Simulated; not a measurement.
# SiTeS: from a guess to a relaxed structure, part 2 of 3

Where does this trial cell of SiTeS go when cell and atoms are let free?

DFT PBE, scalar-relativistic, plane waves, PAW. Earlier steps stand in the parts before.

## 3. A loose first relaxation

input.yaml reads:

```yaml
crystal:
  lattice:
    - [3.96065219, 0.0, 0.0]
    - [0.0, 3.96065219, 0.0]
    - [0.0, 0.0, 17.0]
  atoms:
    - { symbol: Si, position: [0.0, 0.0, 0.48835294] }
    - { symbol: Te, position: [0.0, 0.5, 0.58524292] }
    - { symbol: S, position: [0.5, 0.0, 0.41475708] }
  periodic: [true, true, false]
basis:
  ecutwfc: 420
kpoints:
  mp_grid: { grid: [4, 4, 1] }
hamiltonian:
  xc: pbe
scf:
  occupations: { method: gaussian, width: 0.1 }
  lower_state_search: "off"
output:
  forces: true
  stress: true
  eigenvalues: true
relax:
  adjacent_minimum: "off"
  f_tol: 0.04
  max_steps: 70
  cell: { stress_2d_tol: 0.16 }
```

The run is started by

```console
> dft run input.yaml --threads 1 --pin off --max-ram 2048MiB --backend cpu --events-out ev --progress --plain --runs-dir out
```

What it wrote:

```text
Warning: crystal.periodic: the lattice vector that does not repeat stood 0.000° off the slab's normal, 17.000 Å along it as the deck builds it. The run solves the slab on a vector along the normal, 29.597 Å long, with every atom where it was (on the deck's vector they left 14.10 Å outside them, and the widest stretch free of ions among them is 1.65 Å). A fractional position that the run reports is one of the run's cell, which starts as this one, and not of the deck's: it goes into a deck with that cell's vectors. The slab on that cell runs as it stands in a deck that lists each atom with its symbol and moment, types crystal.periodic and leaves out crystal.checkpoint, crystal.saddle_side, crystal.structure_sha256, crystal.space_group, crystal.setting, crystal.reduce_to_primitive, crystal.supercell, crystal.defects and each atom's wyckoff. Where those keys changed the vectors of the plane, lay the indices of each lattice_plane and lattice_line anew on these rows. Along the normal they count this vector already. An outside_sphere can name other atoms there (type this run's as sites). In the order of the run's atom list the slab is: crystal.lattice: [[3.96065219, 0.0, 0.0], [0.0, 3.96065219, 0.0], [0.0, 0.0, 29.59651856]]; position: [0.0, 0.0, 0.2805059643474499]; position: [0.0, 0.5, 0.3361587823186188]; position: [0.5, 0.0, 0.2382330998055063];
Warning: RAYON_NUM_THREADS=1 ignored (pool sized by the plan → 1); use --threads N
crystal.periodic: the lattice vector that does not repeat stood 0.000° off the slab's normal, 17.000 Å along it as the deck builds it. The run solves the slab on a vector along the normal, 29.597 Å long, with every atom where it was (on the deck's vector they left 14.10 Å outside them, and the widest stretch free of ions among them is 1.65 Å). A fractional position that the run reports is one of the run's cell, which starts as this one, and not of the deck's: it goes into a deck with that cell's vectors. The slab on that cell runs as it stands in a deck that lists each atom with its symbol and moment, types crystal.periodic and leaves out crystal.checkpoint, crystal.saddle_side, crystal.structure_sha256, crystal.space_group, crystal.setting, crystal.reduce_to_primitive, crystal.supercell, crystal.defects and each atom's wyckoff. Where those keys changed the vectors of the plane, lay the indices of each lattice_plane and lattice_line anew on these rows. Along the normal they count this vector already. An outside_sphere can name other atoms there (type this run's as sites). In the order of the run's atom list the slab is: crystal.lattice: [[3.96065219, 0.0, 0.0], [0.0, 3.96065219, 0.0], [0.0, 0.0, 29.59651856]]; position: [0.0, 0.0, 0.2805059643474499]; position: [0.0, 0.5, 0.3361587823186188]; position: [0.5, 0.0, 0.2382330998055063];
Engine: dft, aarch64-unknown-linux-gnu
Pseudopotentials: kind: paw
Pseudopotential: Si, paw, valence charge 4, recommended cutoff 420 eV (normal), Si.paw
Pseudopotential: Te, paw, valence charge 16, recommended cutoff 420 eV (normal), Te.paw
Pseudopotential: S, paw, valence charge 6, recommended cutoff 420 eV (normal), S.paw
Functional definition: PBE
  parameter kappa = 0.804
  parameter beta = 0.06672455060314922
  exchange = pbe_x(kappa = kappa, mu = beta*pi^2/3)
  correlation = pbe_c(beta = beta)
Crystal: 3 atoms, lattice volume = 464.274 Å³
Basis set: ecut = 420 eV, 9115 PW (Γ), exchange–correlation on 54×54×400 points (8 copies of the dense FFT grid, shifted against one another)
Bands: 17, of which v1, the nominal top of the filled ones, is band 13 counted from 1 (12 counted from 0)
Symmetry: 4 space group operations
Space group: Pmm2 (ITA 25), of the structure as read, at distance tolerance 7.7e-5 Å
k-points: 9 of 16
Non-local potential: Si, projectors of the file, l = 0: 2, l = 1: 2, l = 2: 2
Non-local potential: Te, projectors of the file, l = 0: 2, l = 1: 2, l = 2: 2, l = 3: 2
Non-local potential: S, projectors of the file, l = 0: 2, l = 1: 2, l = 2: 2
PAW form: soft (Blöchl's): semilocal exchange-correlation on the pseudo side does not see the compensation charge
PAW one-centre angular grid: Si, 110 points (default); XC on 64 Gauss nodes
PAW one-centre angular grid: Te, 590 points (default); XC on 64 Gauss nodes
PAW one-centre angular grid: S, 110 points (default); XC on 64 Gauss nodes
Initial density: superposition of atomic densities (neutral atoms: chi_scale 0, normalization atom), corrected by the library's trained network
Initial wavefunctions: pseudopotential atomic-orbital guess
Functional: x = pbe(κ = 0.804, μ = 0.2195149727645171), c = pbe(β = 0.06672455060314922)
SCF iter   1: F=—  HF=-8518.007518 eV  |F-HF|=—  |Δ(HF+E_count)|=         —  Δρ=1.52e-3  dr2=1.24e-1  ethr=1.77e-3  ⟨swp⟩=11.3  Hψ=1257  notcnv=0
preconditioner: auto → LDOS  [insulator: Δε(μ)=0.120 eV  Ē_g=8.409 eV  σ=0.100 eV  W_gap=0.60  n_scr=34 (ndim 8)  ℏωp=6.9 eV  f_vac=0.765  D(μ)=1.90/eV (n_scr^D=8)  ε∞_Penn≈1.7  β→1.0]
SCF iter   2: F=—  HF=-8518.004737 eV  |F-HF|=—  |Δ(HF+E_count)|=   2.78e-3  Δρ=1.40e-3  dr2=7.12e-2  ethr=4.77e-4  ⟨swp⟩=3.2  Hψ=309  notcnv=0
SCF iter   3: F=—  HF=-8517.998724 eV  |F-HF|=—  |Δ(HF+E_count)|=   6.01e-3  Δρ=2.38e-4  dr2=1.34e-3  ethr=2.74e-4  ⟨swp⟩=1.9  Hψ=180  notcnv=0
SCF iter   4: F=—  HF=-8517.998841 eV  |F-HF|=—  |Δ(HF+E_count)|=   1.17e-4  Δρ=1.60e-4  dr2=2.82e-4  ethr=5.17e-6  ⟨swp⟩=3.3  Hψ=331  notcnv=0
SCF iter   5: F=—  HF=-8517.998807 eV  |F-HF|=—  |Δ(HF+E_count)|=   3.37e-5  Δρ=5.49e-5  dr2=2.59e-5  ethr=1.08e-6  ⟨swp⟩=2.0  Hψ=269  notcnv=0
SCF iter   6: F=—  HF=-8517.998810 eV  |F-HF|=—  |Δ(HF+E_count)|=   3.06e-6  Δρ=3.57e-5  dr2=1.49e-5  ethr=9.97e-8  ⟨swp⟩=3.9  Hψ=337  notcnv=0
SCF iter   7: F=—  HF=-8517.998811 eV  |F-HF|=—  |Δ(HF+E_count)|=   3.26e-8  Δρ=1.98e-5  dr2=4.65e-6  ethr=5.73e-8  ⟨swp⟩=1.3  Hψ=156  notcnv=0
SCF iter   8: F=—  HF=-8517.998811 eV  |F-HF|=—  |Δ(HF+E_count)|=   2.45e-7  Δρ=8.62e-6  dr2=6.58e-7  ethr=1.79e-8  ⟨swp⟩=2.3  Hψ=211  notcnv=0
SCF iter   9: F=-8517.998811 eV  HF=-8517.998811 eV  |F-HF|=1.52e-8  |Δ(HF+E_count)|=   1.35e-8  Δρ=2.81e-6  dr2=8.08e-8  ethr=3.85e-10  ⟨swp⟩=8.0  Hψ=1001  notcnv=0
SCF 1 converged in 9 iterations: F = -8517.998811 eV  dr2 = 8.08e-8
relax step   1: F+E_penalty+E_count = -8517.99881074 eV  Δ(F+E_penalty+E_count) = +0.000e0 eV  max|allowed force component| = 7.647e-1 eV/Å  Δτ_max = 0.0000 Å  P = -3.723 N/m  Ω = 464.274 Å³  fix = [c, alpha, beta]  reactions: c +0.000 N/m  (9 SCF iters, dr2 threshold 1.00e-7 eV, accepted)
Crystal: 3 atoms, lattice volume = 438.634 Å³
Basis set: ecut = 420 eV, 8559 PW (Γ), exchange–correlation on 54×54×400 points (8 copies of the dense FFT grid, shifted against one another)
Initial density: handed on by an earlier stage of this run
Initial wavefunctions: those handed on with the density
iter 1 solved again at ethr=7.53e-5 eV; its pass at ethr=3.10e-3 eV (dr2=1.96e-2 eV) is discarded
SCF iter   1: F=—  HF=-8518.265207 eV  |F-HF|=—  |Δ(HF+E_count)|=         —  Δρ=1.70e-3  dr2=2.05e-2  ethr=7.53e-5  ⟨swp⟩=2.4  Hψ=1320  notcnv=0
preconditioner: auto → LDOS  [metal: Δε(μ)=0.036 eV  Ē_g=8.677 eV  σ=0.100 eV  W_gap=0.20  n_scr=32 (ndim 8)  ℏωp=7.1 eV  f_vac=0.764  D(μ)=3.23/eV (n_scr^D=10)  β→1.0]
SCF iter   2: F=—  HF=-8518.260994 eV  |F-HF|=—  |Δ(HF+E_count)|=   4.21e-3  Δρ=6.38e-4  dr2=6.51e-3  ethr=7.53e-5  ⟨swp⟩=2.0  Hψ=229  notcnv=0
SCF iter   3: F=—  HF=-8518.261084 eV  |F-HF|=—  |Δ(HF+E_count)|=   8.96e-5  Δρ=4.52e-4  dr2=2.23e-3  ethr=2.50e-5  ⟨swp⟩=2.7  Hψ=225  notcnv=0
SCF iter   4: F=—  HF=-8518.260705 eV  |F-HF|=—  |Δ(HF+E_count)|=   3.78e-4  Δρ=1.02e-4  dr2=8.16e-5  ethr=8.57e-6  ⟨swp⟩=2.8  Hψ=221  notcnv=0
SCF iter   5: F=—  HF=-8518.260712 eV  |F-HF|=—  |Δ(HF+E_count)|=   6.66e-6  Δρ=4.51e-5  dr2=2.44e-5  ethr=3.14e-7  ⟨swp⟩=2.7  Hψ=244  notcnv=0
SCF iter   6: F=—  HF=-8518.260712 eV  |F-HF|=—  |Δ(HF+E_count)|=   4.26e-7  Δρ=9.71e-6  dr2=6.61e-7  ethr=9.37e-8  ⟨swp⟩=2.0  Hψ=202  notcnv=0
SCF iter   7: F=-8518.260713 eV  HF=-8518.260713 eV  |F-HF|=5.05e-8  |Δ(HF+E_count)|=   4.98e-7  Δρ=2.88e-6  dr2=5.97e-8  ethr=1.15e-9  ⟨swp⟩=11.1  Hψ=910  notcnv=0
SCF 2 converged in 7 iterations: F = -8518.260713 eV  dr2 = 5.97e-8
relax step   2: F+E_penalty+E_count = -8518.26071304 eV  Δ(F+E_penalty+E_count) = -2.619e-1 eV  max|allowed force component| = 6.103e-1 eV/Å  Δτ_max = 0.0180 Å  P = -2.401 N/m  Ω = 438.634 Å³  energy of the carried Pulay correction = +4.291e-4 eV  fix = [c, alpha, beta]  reactions: c +0.000 N/m  (7 SCF iters, dr2 threshold 3.00e-7 eV, accepted)
Crystal: 3 atoms, lattice volume = 412.633 Å³
Basis set: ecut = 420 eV, 8041 PW (Γ), exchange–correlation on 54×54×400 points (8 copies of the dense FFT grid, shifted against one another)
iter 1 solved again at ethr=1.31e-3 eV; its pass at ethr=3.10e-3 eV (dr2=3.41e-1 eV) is discarded
SCF iter   1: F=—  HF=-8518.375897 eV  |F-HF|=—  |Δ(HF+E_count)|=         —  Δρ=5.11e-3  dr2=3.46e-1  ethr=1.31e-3  ⟨swp⟩=1.7  Hψ=1300  notcnv=0
preconditioner: auto → LDOS  [insulator: Δε(μ)=0.293 eV  Ē_g=8.985 eV  σ=0.100 eV  W_gap=0.51  n_scr=26 (ndim 8)  ℏωp=7.2 eV  f_vac=0.767  D(μ)=1.99/eV (n_scr^D=8)  ε∞_Penn≈1.6  β→1.0]
SCF iter   2: F=—  HF=-8518.329427 eV  |F-HF|=—  |Δ(HF+E_count)|=   4.65e-2  Δρ=2.23e-3  dr2=1.18e-1  ethr=1.31e-3  ⟨swp⟩=3.2  Hψ=283  notcnv=0
SCF iter   3: F=—  HF=-8518.326666 eV  |F-HF|=—  |Δ(HF+E_count)|=   2.76e-3  Δρ=1.87e-3  dr2=4.62e-2  ethr=4.53e-4  ⟨swp⟩=3.0  Hψ=359  notcnv=0
SCF iter   4: F=—  HF=-8518.317497 eV  |F-HF|=—  |Δ(HF+E_count)|=   9.17e-3  Δρ=4.84e-4  dr2=2.49e-3  ethr=1.78e-4  ⟨swp⟩=2.1  Hψ=211  notcnv=0
SCF iter   5: F=—  HF=-8518.317021 eV  |F-HF|=—  |Δ(HF+E_count)|=   4.76e-4  Δρ=1.76e-4  dr2=3.77e-4  ethr=9.57e-6  ⟨swp⟩=2.8  Hψ=239  notcnv=0
SCF iter   6: F=—  HF=-8518.316989 eV  |F-HF|=—  |Δ(HF+E_count)|=   3.24e-5  Δρ=9.13e-5  dr2=5.86e-5  ethr=1.45e-6  ⟨swp⟩=2.6  Hψ=228  notcnv=0
SCF iter   7: F=—  HF=-8518.317062 eV  |F-HF|=—  |Δ(HF+E_count)|=   7.32e-5  Δρ=5.18e-5  dr2=3.00e-5  ethr=2.25e-7  ⟨swp⟩=2.2  Hψ=224  notcnv=0
SCF iter   8: F=—  HF=-8518.317061 eV  |F-HF|=—  |Δ(HF+E_count)|=   8.40e-7  Δρ=2.66e-5  dr2=1.02e-5  ethr=1.15e-7  ⟨swp⟩=2.0  Hψ=179  notcnv=0
SCF iter   9: F=—  HF=-8518.317061 eV  |F-HF|=—  |Δ(HF+E_count)|=   2.51e-7  Δρ=9.72e-6  dr2=6.28e-7  ethr=3.92e-8  ⟨swp⟩=2.1  Hψ=206  notcnv=0
SCF iter  10: F=-8518.317061 eV  HF=-8518.317061 eV  |F-HF|=7.43e-8  |Δ(HF+E_count)|=   2.51e-7  Δρ=2.14e-6  dr2=3.04e-8  ethr=1.15e-9  ⟨swp⟩=10.7  Hψ=896  notcnv=0
SCF 3 converged in 10 iterations: F = -8518.317061 eV  dr2 = 3.04e-8
relax step   3: F+E_penalty+E_count = -8518.31706130 eV  Δ(F+E_penalty+E_count) = -5.635e-2 eV  max|allowed force component| = 1.033e0 eV/Å  Δτ_max = 0.0842 Å  P = +1.312 N/m  Ω = 412.633 Å³  energy of the carried Pulay correction = +8.899e-4 eV  fix = [c, alpha, beta]  reactions: c +0.000 N/m  (10 SCF iters, dr2 threshold 3.00e-7 eV, accepted)
[... 13 lines left out ...]
relax step   4: F+E_penalty+E_count = -8518.37270867 eV  Δ(F+E_penalty+E_count) = -5.565e-2 eV  max|allowed force component| = 3.673e-2 eV/Å  Δτ_max = 0.0937 Å  P = +0.385 N/m  Ω = 407.601 Å³  energy of the carried Pulay correction = +9.822e-4 eV  fix = [c, alpha, beta]  reactions: c +0.000 N/m  (8 SCF iters, dr2 threshold 3.00e-7 eV, accepted)
[... 12 lines left out ...]
relax step   5: F+E_penalty+E_count = -8518.37608780 eV  Δ(F+E_penalty+E_count) = -3.379e-3 eV  max|allowed force component| = 5.560e-2 eV/Å  Δτ_max = 0.0165 Å  P = -0.028 N/m  Ω = 413.217 Å³  energy of the carried Pulay correction = +8.792e-4 eV  fix = [c, alpha, beta]  reactions: c +0.000 N/m  (7 SCF iters, dr2 threshold 3.00e-7 eV, accepted)
[... 10 lines left out ...]
relax step   6: F+E_penalty+E_count = -8518.37633473 eV  Δ(F+E_penalty+E_count) = -2.469e-4 eV  max|allowed force component| = 1.263e-2 eV/Å  Δτ_max = 0.0039 Å  P = -0.004 N/m  Ω = 412.667 Å³  energy of the carried Pulay correction = +8.893e-4 eV  fix = [c, alpha, beta]  reactions: c +0.000 N/m  (5 SCF iters, dr2 threshold 1.93e-7 eV, accepted)
Basis set: ecut = 420 eV, 8053 PW (Γ), exchange–correlation on 48×54×400 points (8 copies of the dense FFT grid, shifted against one another)
Initial wavefunctions: pseudopotential atomic-orbital guess (no wavefunctions were taken with the density)
iter 1 solved again at ethr=1.93e-6 eV; its pass at ethr=3.10e-3 eV (dr2=5.02e-4 eV) is discarded
SCF iter   1: F=—  HF=-8518.375644 eV  |F-HF|=—  |Δ(HF+E_count)|=         —  Δρ=2.63e-5  dr2=4.06e-7  ethr=1.93e-6  ⟨swp⟩=4.0  Hψ=1789  notcnv=0
eigensolver tolerance schedule: the retry pair's looser diagonalisation over-reported the residual by 1235.58 of it (diagonalisation noise at 3.34 of the residual, at the tolerance the schedule requests for it); recorded, not acted on — ethr = c·dr2/N_el stays at c = 1.0e-1
preconditioner: auto → LDOS  [metal: Δε(μ)=0.072 eV  Ē_g=8.978 eV  σ=0.100 eV  W_gap=0.35  n_scr=26 (ndim 8)  ℏωp=7.3 eV  f_vac=0.764  D(μ)=3.11/eV (n_scr^D=10)  β→1.0]
SCF iter   2: F=—  HF=-8518.375714 eV  |F-HF|=—  |Δ(HF+E_count)|=   6.96e-5  Δρ=6.47e-6  dr2=3.01e-7  ethr=1.56e-9  ⟨swp⟩=4.6  Hψ=452  notcnv=0
SCF iter   3: F=—  HF=-8518.375714 eV  |F-HF|=—  |Δ(HF+E_count)|=   7.39e-8  Δρ=2.09e-6  dr2=2.57e-8  ethr=1.16e-9  ⟨swp⟩=2.0  Hψ=265  notcnv=0
SCF iter   4: F=—  HF=-8518.375714 eV  |F-HF|=—  |Δ(HF+E_count)|=   2.18e-8  Δρ=1.08e-6  dr2=6.83e-9  ethr=9.87e-11  ⟨swp⟩=2.8  Hψ=302  notcnv=0
SCF iter   5: F=—  HF=-8518.375714 eV  |F-HF|=—  |Δ(HF+E_count)|=   1.03e-8  Δρ=6.99e-7  dr2=3.44e-9  ethr=2.63e-11  ⟨swp⟩=2.9  Hψ=316  notcnv=0
SCF iter   6: F=—  HF=-8518.375714 eV  |F-HF|=—  |Δ(HF+E_count)|=   8.09e-9  Δρ=2.57e-7  dr2=5.13e-10  ethr=1.32e-11  ⟨swp⟩=3.1  Hψ=299  notcnv=0
SCF iter   7: F=-8518.375714 eV  HF=-8518.375714 eV  |F-HF|=4.84e-10  |Δ(HF+E_count)|=   2.54e-9  Δρ=7.11e-8  dr2=6.79e-11  ethr=1.00e-12  ⟨swp⟩=10.8  Hψ=870  notcnv=0
SCF 7 converged in 7 iterations: F = -8518.375714 eV  dr2 = 6.79e-11
relax step   7: F+E_penalty+E_count = -8518.37571373 eV  Δ(F+E_penalty+E_count) = +6.210e-4 eV  max|allowed force component| = 1.240e-2 eV/Å  Δτ_max = 0.0000 Å  P = -0.007 N/m  Ω = 412.667 Å³  fix = [c, alpha, beta]  reactions: c +0.000 N/m  stress off target by 1.47e-2 N/m on what of the cell is left free  SCF on the basis re-selected at this cell (its energy is not comparable with the rows above)  (7 SCF iters)
basis re-selected at this cell: Δ(F+E_penalty+E_count) = +6.210e-4 eV, ΔP = -0.003 N/m vs the last step (what re-selecting the basis moved, of the pressure what is left beyond the Pulay correction that the steps carried, after the strain that the cell walked since its last selection, with what the two solves' SCF thresholds leave and, on support functions, any second-order correction that the steps lacked; it is no measure of the basis error at this ecutwfc). The dense FFT grid was sized anew with the basis: this SCF ran on 24×27×200 points, the steps before it on 27×27×200, so part of this shift can come from that change (see relax.cell in the input reference). This SCF's stress stands 1.47e-2 N/m from its target on what of the cell is left free (relax.cell.stress_2d_tol is 1.60e-1 N/m) and its largest allowed force component is 1.24e-2 eV/Å (relax.f_tol is 4.00e-2 eV/Å): within both
SCF converged after 7 iterations
Free energy (F): -8518.375714 eV
Harris-Foulkes:  -8518.375714 eV  (|F-HF|=4.84e-10)
Internal energy: -8518.360166 eV  (E = F + TS)
E sigma→0 (E₀):  -8518.367940 eV
Entropy (-TS):   -0.015547 eV (-5.182 meV/atom)
Fermi energy:    -4.157124 eV
--- Per-component energies (eV) ---
  E_band       = -587.972226
  E_kinetic    = 326.739562
  E_local      = -27349.565463  (includes V_loc(G=0)·N_el)
  E_nonlocal   = -256.415703
  E_hartree    = 13657.821649
  E_xc         = -275.590926
  E_vxc        = -236.876497  (∫ρ·V_xc dr)
  E_paw        = -5775.295080  (= ΣΔE_a)
  E_vpaw       = -387.497676  (= ΣTr[D̂ρ^β])
  E_aug_tail   = -0.000175  (compensation charges beyond the density's cutoff)
  E_ewald      = 11153.945969
  E_smearing   = -0.015547  (= −TS)
  E_closure    = -0.000000  (closes the sum)
  Σ components = -8518.375714   (vs F -8518.375714, Δ=0.00e0)
--- Forces (eV/Å), atoms counted from 1 ---
  atom   1  Si    -0.00000000    -0.00000000    -0.01240227
  atom   2  Te     0.00000000     0.00000000     0.01203071
  atom   3  S      0.00000000    -0.00000000     0.00036824
  max |Σ_I F_I| component: 3.32e-6 eV/Å
--- 2D stress c σ (N/m, compression-positive) ---
        0.000851       0.000000       0.000000
        0.000000      -0.014704       0.000000
        0.000000       0.000000       0.000000
  P = ½ c Tr σ = -0.0069 N/m
--- Band table (eV; the first three rows and the last of 9) ---
  k-point 0: bands = ["-41.7222", "-41.7202", "-41.6290", "-41.5841", "-41.5805", "-19.1706", "-16.8506", "-10.7918", "-9.0289", "-8.1062", "-7.2445", "-6.0157", "-4.4636", "-4.1850", "-3.8397", "-1.1219", "-0.5367"]
  k-point 1: bands = ["-41.7213", "-41.7191", "-41.6297", "-41.5841", "-41.5801", "-18.9867", "-16.5818", "-11.3489", "-9.2983", "-8.9448", "-7.5932", "-6.6524", "-4.1614", "-4.0896", "-2.0218", "-1.1125", "-0.0409"]
  k-point 2: bands = ["-41.7222", "-41.7162", "-41.6304", "-41.5840", "-41.5796", "-18.7876", "-16.2080", "-12.4049", "-9.4744", "-8.8576", "-8.0906", "-6.7531", "-4.2801", "-3.7609", "-2.2737", "-0.7000", "-0.6627"]
  k-point 8: bands = ["-41.7219", "-41.7154", "-41.6342", "-41.5877", "-41.5650", "-17.7161", "-15.4151", "-13.9035", "-10.0013", "-8.5310", "-8.2991", "-7.8113", "-6.9845", "-3.4530", "-2.5880", "-2.3285", "0.3759"]
--- Relaxed structure (6 steps of the walk, 6 accepted, 1 SCFs on fresh bases) ---
  F+E_penalty+E_count = -8518.37571373 eV   max|allowed force component| = 1.240e-2 eV/Å   (the final SCF, on the basis selected at the relaxed cell)
  cell:  # Å, volume = 412.6667 Å³
    - [3.582331485227603, 0.0, 0.0]
    - [0.0, 3.8921810832238415, 0.0]
    - [0.0, 0.0, 29.59651856]
  atoms:
    - { symbol: Si, position: [0.0, 0.0, 0.2799719234941913] }
    - { symbol: Te, position: [0.0, 0.49999999999999994, 0.3370895990560821] }
    - { symbol: S, position: [0.5, 0.0, 0.23783632392130166] }
```

Run time: 69 s. Hardware: 1 thread of Arm Neoverse V1, shared host; peak memory 0.51 GiB.

The steps of the relaxation:

```
step  energy from step 1 (eV/cell)  largest force component (eV/Å)  area (Å²)
   1                        0.0000                          0.7647     15.687
   2                       -0.2619                          0.6103     14.820
   3                       -0.3183                          1.0325     13.942
   4                       -0.3739                          0.0367     13.772
   5                       -0.3773                          0.0556     13.962
   6                       -0.3775                          0.0126     13.943
   7                       -0.3769                          0.0124     13.943
```

Step 1 is the start. The plane-wave basis is chosen anew at step 7, where the geometry repeats and the energy can jump. The program itself set the box along c to 29.6 Å, to cut off the images.

```
                                               before          after
                                 a (Å)          3.961          3.582
                                 b (Å)          3.961          3.892
                                 γ (°)           90.0           90.0
                        area (Å²/atom)           5.23           4.65
thickness between outermost nuclei (Å)           2.90           2.94
                 shortest distance (Å)          2.342          2.183
                           layer group  pmm2 (No. 23)  pmm2 (No. 23)
```

(Part 2 of 3 ends here.)
